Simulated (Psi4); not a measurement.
# CHClFNSi (SMILES FC1=N[SiH]1Cl): TPSSh/6-31G(d) (spherical functions)

Aim: the vertical ionisation energy of CHClFNSi at TPSSh/6-31G* (spherical functions), from 2 runs. 

The calculation is run with Psi4 1.11.

1 further run of the same task is left out (it didn't finish).

## Step 1: The molecule

The species is CHClFNSi (6 atoms), meant as a singlet with charge 0. As SMILES, `FC1=N[SiH]1Cl`. The shape is that of a PBE0-D4/def2-TZVP optimisation.

Bond lengths: F1–C2 1.310 Å, C2–N3 1.270 Å, C2–Si4 1.756 Å, N3–Si4 1.774 Å, Si4–Cl5 2.023 Å, Si4–H6 1.469 Å. Angles: F1–C2–N3 128.1°, F1–C2–Si4 162.2°, N3–C2–Si4 69.7°, C2–N3–Si4 68.1°, C2–Si4–N3 42.2°, C2–Si4–Cl5 123.2°, N3–Si4–Cl5 119.8°, C2–Si4–H6 125.2°, N3–Si4–H6 120.9°, Cl5–Si4–H6 109.4°.

## Step 2: Energy and forces at TPSSh/6-31G(d) (spherical functions)

Contents of input.inp:

```
memory 2.2 GB

molecule system {
  0 1
  F      0.29914365    -4.31103221    -1.20696808
  C      0.40931468    -1.97230716    -0.40081091
  N      2.34382731    -0.74020572     0.30424591
  Si    -0.44200694     1.12098554     0.44370769
  Cl    -0.99342902     3.91211102    -2.10987922
  H     -1.53748117     1.86969503     2.88258823
  units au
  symmetry c1
}

set basis 6-31G*
set puream true
set e_convergence 1e-09
set d_convergence 1e-08
set scf_type pk
set dft_radial_points 99
set dft_spherical_points 590

gradient("tpssh")
print_variables()
```

The run is started by

```bash
$ psi4 input.inp input.out -n 1
```

input.out:

```text
[...]
  Running in c1 symmetry.
[...]
  Nuclear repulsion =  257.916144839213473
[...]
  Multiplicity = 1
[...]
  Nalpha       = 27
  Nbeta        = 27
[...]
    Number of basis functions: 80
[...]
   @RKS iter   1:  -942.74013361840218    1.66394e-01   8.62264e-03 ADIIS/DIIS
[...]
   @RKS iter  12:  -942.97409779752923   -5.00222e-12   6.86119e-09 DIIS
[...]
    Orbital Energies [Eh]
    ---------------------
    Doubly Occupied:
       1A   -101.390620     2A    -66.063490     3A    -24.660745
       4A    -14.283912     5A    -10.255221     6A     -9.398837
       7A     -7.145482     8A     -7.139055     9A     -7.138447
      10A     -5.292567    11A     -3.641475    12A     -3.640031
      13A     -3.638107    14A     -1.238853    15A     -0.939343
      16A     -0.836101    17A     -0.599597    18A     -0.548005
      19A     -0.479558    20A     -0.472727    21A     -0.437140
      22A     -0.413352    23A     -0.373584    24A     -0.351733
      25A     -0.332230    26A     -0.328502    27A     -0.251900
[...]
  @RKS Final Energy:  -942.97409779752923
   => Energetics <=
    Nuclear Repulsion Energy =            257.9161448392134730
    One-Electron Energy =               -1814.5806742991017018
    Two-Electron Energy =                 679.1217147433510490
    DFT Exchange-Correlation Energy =     -65.4312830809920598
    Empirical Dispersion Energy =           0.0000000000000000
    VV10 Nonlocal Energy =                  0.0000000000000000
    Total Energy =                       -942.9740977975292253
[...]
 Multipole Moments:
 ------------------------------------------------------------------------------------
     Multipole            Electronic (a.u.)      Nuclear  (a.u.)        Total (a.u.)
 ------------------------------------------------------------------------------------
 L = 1.  Multiply by 2.5417464519 to convert [e a0] to [Debye]
 Dipole X            :         -0.2024783           -0.4624778           -0.6649561
 Dipole Y            :         -1.2344284            1.4357175            0.2012891
 Dipole Z            :         -2.3480347            2.7001277            0.3520930
 Magnitude           :                                                    0.7788795
[...]
  -Total Gradient:
     Atom            X                  Y                   Z
    ------   -----------------  -----------------  -----------------
       1        0.002132322118     0.013616276400     0.004819137896
       2        0.011314625716     0.002126863012     0.002336384971
       3       -0.022853647607    -0.005859488878    -0.005718715609
       4        0.008469054405    -0.003510127891    -0.007456768379
       5        0.001267011438    -0.006458249057     0.005646557019
       6       -0.000319589117     0.000051806397     0.000357408425
[...]
```

Wall time 26 s (1 thread of Intel Xeon 6975P-C (Granite Rapids), shared host); peak memory 1.1 GiB.

## Step 3: The doublet cation: the energy at UTPSSh/6-31G(d) (spherical functions)

Contents of input.in:

```
memory 2.2 GB

molecule mol {
  1 2
  F      0.158300    -2.281300    -0.638700
  C      0.216600    -1.043700    -0.212100
  N      1.240300    -0.391700     0.161000
  Si    -0.233900     0.593200     0.234800
  Cl    -0.525700     2.070200    -1.116500
  H     -0.813600     0.989400     1.525400
  units angstrom
  symmetry c1
}

set basis 6-31G*
set reference uks
set puream true
set e_convergence 1e-09
set d_convergence 1e-08
set scf_type pk
set dft_radial_points 99
set dft_spherical_points 590
set maxiter 100

result, w = energy('tpssh', return_wfn=True)
print_variables()
```

The run is started by

```bash
$ psi4 input.in input.out -n 1
```

input.out:

```text
[...]
  Running in c1 symmetry.
[...]
  Nuclear repulsion =  257.916144657430209
[...]
  Multiplicity = 2
[...]
  Nalpha       = 27
  Nbeta        = 26
[...]
    Number of basis functions: 80
[...]
   @UKS iter   1:  -942.44846365074602    4.58064e-01   7.15032e-03 ADIIS/DIIS
[...]
   @UKS iter  16:  -942.61679758009404   -5.34328e-12   9.51966e-09 DIIS
[...]
   @S^2 Observed:                7.547486737E-01
[...]
    Orbital Energies [Eh]
    ---------------------
    Alpha Occupied:
       1A   -101.607656     2A    -66.325494     3A    -24.921513
       4A    -14.602647     5A    -10.544954     6A     -9.614205
       7A     -7.361063     8A     -7.356159     9A     -7.352639
      10A     -5.552414    11A     -3.902835    12A     -3.900506
      13A     -3.896146    14A     -1.492708    15A     -1.238189
      16A     -1.048398    17A     -0.857532    18A     -0.822858
      19A     -0.732038    20A     -0.725754    21A     -0.702065
      22A     -0.639756    23A     -0.631370    24A     -0.585165
      25A     -0.578772    26A     -0.544058    27A     -0.538072
    Alpha Virtual:
[...]
  @UKS Final Energy:  -942.61679758009404
   => Energetics <=
    Nuclear Repulsion Energy =            257.9161446574302090
    One-Electron Energy =               -1801.2464715692290156
    Two-Electron Energy =                 665.8133088654751646
    DFT Exchange-Correlation Energy =     -65.0997795337705298
    Empirical Dispersion Energy =           0.0000000000000000
    VV10 Nonlocal Energy =                  0.0000000000000000
    Total Energy =                       -942.6167975800940440
[...]
 Multipole Moments:
 ------------------------------------------------------------------------------------
     Multipole            Electronic (a.u.)      Nuclear  (a.u.)        Total (a.u.)
 ------------------------------------------------------------------------------------
 L = 1.  Multiply by 2.5417464519 to convert [e a0] to [Debye]
 Dipole X            :          0.1835186           -0.4624778           -0.2789592
 Dipole Y            :         -1.7171118            1.4357175           -0.2813943
 Dipole Z            :         -1.8811231            2.7001277            0.8190046
 Magnitude           :                                                    0.9098184
[...]
```

Wall time 40 s (1 thread of Intel Xeon 6975P-C (Granite Rapids), shared host); peak memory 1.1 GiB.

## Step 4: Outcome

At TPSSh/6-31G* (spherical functions):

| quantity | value |
| --- | --- |
| singlet CHClFNSi: total energy | -942.97410 Eh |
| singlet CHClFNSi: dipole moment | 1.98 D |
| singlet CHClFNSi: HOMO energy | -6.85 eV |
| singlet CHClFNSi: LUMO energy | -1.02 eV |
| singlet CHClFNSi: HOMO–LUMO gap | 5.83 eV |
| singlet CHClFNSi: largest force on an atom | 1.248 eV/Å |
| doublet cation: total energy | -942.61680 Eh |
| doublet cation: HOMO energy (highest over α and β) | -14.64 eV |
| doublet cation: LUMO energy (lowest over α and β) | -12.56 eV |
| doublet cation: ⟨S²⟩ | 0.755 |
| vertical ionisation energy (to the doublet cation) | 9.723 eV |

What this shows: The vertical ionisation energy comes to 9.72 eV (938 kJ/mol). The largest force (singlet CHClFNSi) is 1.25 eV/Å: the shape isn't a stationary point for this species at this level. The negative HOMO energy of the first species, 6.85 eV, lies 2.87 eV below that difference.
